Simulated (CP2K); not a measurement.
# C2HClFIn (SMILES C#[C][In]([F])[Cl]): BLYP-D3(BJ)/DZVP-MOLOPT-SR-GTH (core potential)

What is the energy change on altering one bond length of C2HClFIn at BLYP-D3(BJ)/DZVP-MOLOPT-SR-GTH (core potential)? 

Program for the calculation: CP2K 2026.2.

1 further run of the same task is left out (set aside as unsound or not needed). Runs told in other sessions of the task aren't counted.

## (1) The molecule

C2HClFIn: 6 atoms, total charge 0, spin state singlet. SMILES: `C#[C][In]([F])[Cl]`. Geometry: relaxed at PBE0-D4/def2-TZVP.

Bond lengths: C1–C2 1.206 Å, C2–In3 2.048 Å, In3–F4 1.933 Å, In3–Cl5 2.293 Å, C1–H6 1.067 Å. Angles: C1–C2–In3 179.4°, C2–In3–F4 120.7°, C2–In3–Cl5 127.6°, F4–In3–Cl5 111.7°, C2–C1–H6 179.8°.

## (2) The energy at BLYP-D3(BJ)/DZVP-MOLOPT-SR-GTH (core potential)

molecule.xyz reads:

```xyz
6

C      1.088300     0.340300     1.700800
C      0.438900     0.120100     0.708700
In    -0.655800    -0.235700    -0.984700
F     -1.773600    -1.806600    -1.123700
Cl    -0.759200     1.049500    -2.880900
H      1.661500     0.532400     2.579900
```

calc.inp reads:

```
&FORCE_EVAL
  METHOD QUICKSTEP
  &DFT
    BASIS_SET_FILE_NAME BASIS_MOLOPT
    POTENTIAL_FILE_NAME GTH_POTENTIALS
    &QS
      METHOD GPW
      EPS_DEFAULT 1.0E-10
    &END QS
    &MGRID
      CUTOFF 400
      REL_CUTOFF 50
      NGRIDS 4
    &END MGRID
    &POISSON
      PERIODIC NONE
      POISSON_SOLVER MULTIPOLE
    &END POISSON
    &SCF
      SCF_GUESS ATOMIC
      EPS_SCF 1.0E-06
      MAX_SCF 40
      &OT
        MINIMIZER DIIS
        PRECONDITIONER FULL_ALL
      &END OT
      &OUTER_SCF
        EPS_SCF 1.0E-06
        MAX_SCF 8
      &END OUTER_SCF
    &END SCF
    &XC
      &XC_FUNCTIONAL BLYP
      &END XC_FUNCTIONAL
      &VDW_POTENTIAL
        POTENTIAL_TYPE PAIR_POTENTIAL
        &PAIR_POTENTIAL
          TYPE DFTD3(BJ)
          PARAMETER_FILE_NAME dftd3.dat
          REFERENCE_FUNCTIONAL BLYP
          R_CUTOFF 15
        &END PAIR_POTENTIAL
      &END VDW_POTENTIAL
    &END XC
    &PRINT
      &MOMENTS
        PERIODIC F
        REFERENCE COM
        MAX_MOMENT 1
      &END MOMENTS
      &MO_CUBES
        NLUMO 5
        NHOMO -1
        WRITE_CUBE F
      &END MO_CUBES
      &HIRSHFELD OFF
      &END HIRSHFELD
    &END PRINT
  &END DFT
  &SUBSYS
    &CELL
      ABC 10.4 9.9 12.5
      PERIODIC NONE
    &END CELL
    &TOPOLOGY
      COORD_FILE_NAME molecule.xyz
      COORD_FILE_FORMAT XYZ
      &CENTER_COORDINATES
      &END CENTER_COORDINATES
    &END TOPOLOGY
    &KIND C
      BASIS_SET DZVP-MOLOPT-SR-GTH-q4
      POTENTIAL GTH-BLYP-q4
    &END KIND
    &KIND In
      BASIS_SET DZVP-MOLOPT-SR-GTH-q13
      POTENTIAL GTH-BLYP-q13
    &END KIND
    &KIND F
      BASIS_SET DZVP-MOLOPT-SR-GTH-q7
      POTENTIAL GTH-BLYP-q7
    &END KIND
    &KIND Cl
      BASIS_SET DZVP-MOLOPT-SR-GTH-q7
      POTENTIAL GTH-BLYP-q7
    &END KIND
    &KIND H
      BASIS_SET DZVP-MOLOPT-SR-GTH-q1
      POTENTIAL GTH-BLYP-q1
    &END KIND
  &END SUBSYS
&END FORCE_EVAL

&GLOBAL
  PROJECT_NAME calc
  RUN_TYPE ENERGY
  PRINT_LEVEL MEDIUM
&END GLOBAL
```

The run is started by

```
$ OMP_NUM_THREADS=1 cp2k.psmp calc.inp > calc.out
```

The program printed:

```text
CP2K| version string:                                       CP2K version 2026.2
[...]
 GLOBAL| Method name                                                        CP2K
[...]
 GLOBAL| Run type                                                         ENERGY
[...]
 DFT| Spin restricted Kohn-Sham (RKS) calculation                            RKS
 DFT| Multiplicity                                                             1
[...]
 DFT| Charge                                                                   0
[...]
 FUNCTIONAL| BECKE88:
 FUNCTIONAL| LYP:
[...]
 QS| Method:                                                                 GPW
[...]
 QS| Density cutoff [a.u.]:                                                200.0
[...]
 QS| Relative density cutoff [a.u.]:                                        25.0
[...]
                             - Atoms:                                          6
[...]
                             - Spherical basis functions:                     82
[...]
 Number of electrons:                                                         36
[...]
     1 OT DIIS     0.15E+00    0.9     0.16750253      -104.7087667662 -1.05E+02
[...]
     6 OT DIIS     0.15E+00    1.0     0.00000056      -107.1901484858 -2.77E-10
  *** SCF run converged in     6 steps ***
[...]
  Overlap energy of the core charge distribution:               0.00001371760207
  Self energy of the core charge distribution:               -216.41728550884514
  Core Hamiltonian energy:                                     62.93441571939792
  Hartree energy:                                              64.92854036673330
  Exchange-correlation energy:                                -18.62544870867739
  Dispersion energy:                                           -0.01038407203114
  Total energy:                                              -107.19014848582040
[...]
                     Mulliken Population Analysis
 #  Atom  Element  Kind  Atomic population                           Net charge
       1     C        1          3.913067                              0.086933
       2     C        1          4.009880                             -0.009880
       3     In       2         12.511384                              0.488616
       4     F        3          7.420198                             -0.420198
       5     Cl       4          7.180458                             -0.180458
       6     H        5          0.965012                              0.034988
 # Total charge                             36.000000                  0.000000
[...]
  Dipole moment [Debye]
    X=  0.1961299E+01 Y=  0.1286457E+01 Z=  0.2213405E+01  Total=      3.2250314
[...]
 HOMO - LUMO gap [eV] :    4.635785
 ENERGY| Total FORCE_EVAL ( QS ) energy [hartree]           -107.190148485820401
[...]
```

Run time: 49 s. Hardware: 1 thread of Arm Neoverse V2, shared host; peak memory 0.99 GiB.

## (3) The distorted shape, same level

gas.inp reads:

```
&GLOBAL
  PROJECT gas
  RUN_TYPE ENERGY
  PRINT_LEVEL MEDIUM
&END

&FORCE_EVAL
  METHOD QUICKSTEP
  &DFT
    BASIS_SET_FILE_NAME BASIS_MOLOPT
    POTENTIAL_FILE_NAME GTH_POTENTIALS
    &QS
      METHOD GPW
      EPS_DEFAULT 1.0E-10
    &END
    &MGRID
      CUTOFF 400
      REL_CUTOFF 50
      NGRIDS 4
    &END
    &POISSON
      PERIODIC NONE
      POISSON_SOLVER MULTIPOLE
    &END
    &SCF
      SCF_GUESS ATOMIC
      EPS_SCF 1.0E-06
      MAX_SCF 30
      &OT
        MINIMIZER DIIS
        PRECONDITIONER FULL_SINGLE_INVERSE
      &END
      &OUTER_SCF
        EPS_SCF 1.0E-06
        MAX_SCF 8
      &END
    &END
    &XC
      &XC_FUNCTIONAL BLYP
      &END
      &VDW_POTENTIAL
        POTENTIAL_TYPE PAIR_POTENTIAL
        &PAIR_POTENTIAL
          TYPE DFTD3(BJ)
          PARAMETER_FILE_NAME dftd3.dat
          REFERENCE_FUNCTIONAL BLYP
          R_CUTOFF 15
        &END
      &END
    &END
    &PRINT
      &MOMENTS
        PERIODIC F
        REFERENCE COM
        MAX_MOMENT 1
      &END
      &MO_CUBES
        NLUMO 3
        NHOMO -1
        WRITE_CUBE F
      &END
      &HIRSHFELD OFF
      &END
    &END
  &END
  &SUBSYS
    &CELL
      ABC 10.4 10.2 13
      PERIODIC NONE
    &END
    &COORD
      C      1.119318    -0.045235     2.269623
      C      0.469918    -0.265435     1.277523
      In    -0.624782    -0.621235    -0.415877
      F     -1.742582    -2.192135    -0.554877
      Cl    -0.759200     1.049500    -2.880900
      H      1.692518     0.146865     3.148723
    &END
    &TOPOLOGY
      &CENTER_COORDINATES
      &END
    &END
    &KIND C
      BASIS_SET DZVP-MOLOPT-SR-GTH-q4
      POTENTIAL GTH-BLYP-q4
    &END
    &KIND In
      BASIS_SET DZVP-MOLOPT-SR-GTH-q13
      POTENTIAL GTH-BLYP-q13
    &END
    &KIND F
      BASIS_SET DZVP-MOLOPT-SR-GTH-q7
      POTENTIAL GTH-BLYP-q7
    &END
    &KIND Cl
      BASIS_SET DZVP-MOLOPT-SR-GTH-q7
      POTENTIAL GTH-BLYP-q7
    &END
    &KIND H
      BASIS_SET DZVP-MOLOPT-SR-GTH-q1
      POTENTIAL GTH-BLYP-q1
    &END
  &END
&END
```

The run is started by

```
$ OMP_NUM_THREADS=1 cp2k.psmp -i gas.inp -o gas.out
```

The program printed, cut to the lines that bear on the results:

```text
CP2K| version string:                                       CP2K version 2026.2
[...]
 GLOBAL| Method name                                                        CP2K
[...]
 GLOBAL| Run type                                                         ENERGY
[...]
 DFT| Spin restricted Kohn-Sham (RKS) calculation                            RKS
 DFT| Multiplicity                                                             1
[...]
 DFT| Charge                                                                   0
[...]
 FUNCTIONAL| BECKE88:
 FUNCTIONAL| LYP:
[...]
 QS| Method:                                                                 GPW
[...]
 QS| Density cutoff [a.u.]:                                                200.0
[...]
 QS| Relative density cutoff [a.u.]:                                        25.0
[...]
                             - Atoms:                                          6
[...]
                             - Spherical basis functions:                     82
[...]
 Number of electrons:                                                         36
[...]
     1 OT DIIS     0.80E-01    1.0     0.13448857      -104.9441825982 -1.05E+02
[...]
     7 OT DIIS     0.80E-01    1.1     0.00000089      -107.1497419933 -3.42E-10
  *** SCF run converged in     7 steps ***
[...]
  Overlap energy of the core charge distribution:               0.00001371549924
  Self energy of the core charge distribution:               -216.41728550884514
  Core Hamiltonian energy:                                     62.72183581467889
  Hartree energy:                                              65.09509938149409
  Exchange-correlation energy:                                -18.53958330556300
  Dispersion energy:                                           -0.00982209053741
  Total energy:                                              -107.14974199327332
[...]
                     Mulliken Population Analysis
 #  Atom  Element  Kind  Atomic population                           Net charge
       1     C        1          3.895970                              0.104030
       2     C        1          4.003809                             -0.003809
       3     In       2         12.424773                              0.575227
[...]
  Dipole moment [Debye]
    X=  0.2201285E+01 Y= -0.1099122E+00 Z=  0.4496744E+01  Total=      5.0078384
[...]
 HOMO - LUMO gap [eV] :    1.920427
 ENERGY| Total FORCE_EVAL ( QS ) energy [hartree]           -107.149741993273324
[...]
```

Wall time 42 s (1 thread of Arm Neoverse V2, shared host); peak memory 1 GiB.

## (4) Summary of results

Level: BLYP-D3(BJ)/DZVP-MOLOPT-SR-GTH (core potential).

```
                                                           quantity          value
                                          first shape: total energy  -107.19015 Eh
                                         first shape: dipole moment         3.23 D
                                           first shape: HOMO energy       -7.40 eV
                                           first shape: LUMO energy       -2.76 eV
                                         first shape: HOMO–LUMO gap        4.64 eV
                                     first shape: dispersion energy  -27.26 kJ/mol
                                      distorted shape: total energy  -107.14974 Eh
                                     distorted shape: dipole moment         5.01 D
                                       distorted shape: HOMO energy       -6.48 eV
                                       distorted shape: LUMO energy       -4.56 eV
                                     distorted shape: HOMO–LUMO gap        1.92 eV
                                 distorted shape: dispersion energy  -25.79 kJ/mol
energy change with the In3–Cl5 bond stretched from 2.293 to 2.981 Å       1.100 eV
```

**Reading.** With the In3–Cl5 bond stretched from 2.293 to 2.981 Å the energy rises by 1.10 eV (25 kcal/mol). The first shape isn't relaxed at this level, so the change isn't measured from a minimum.
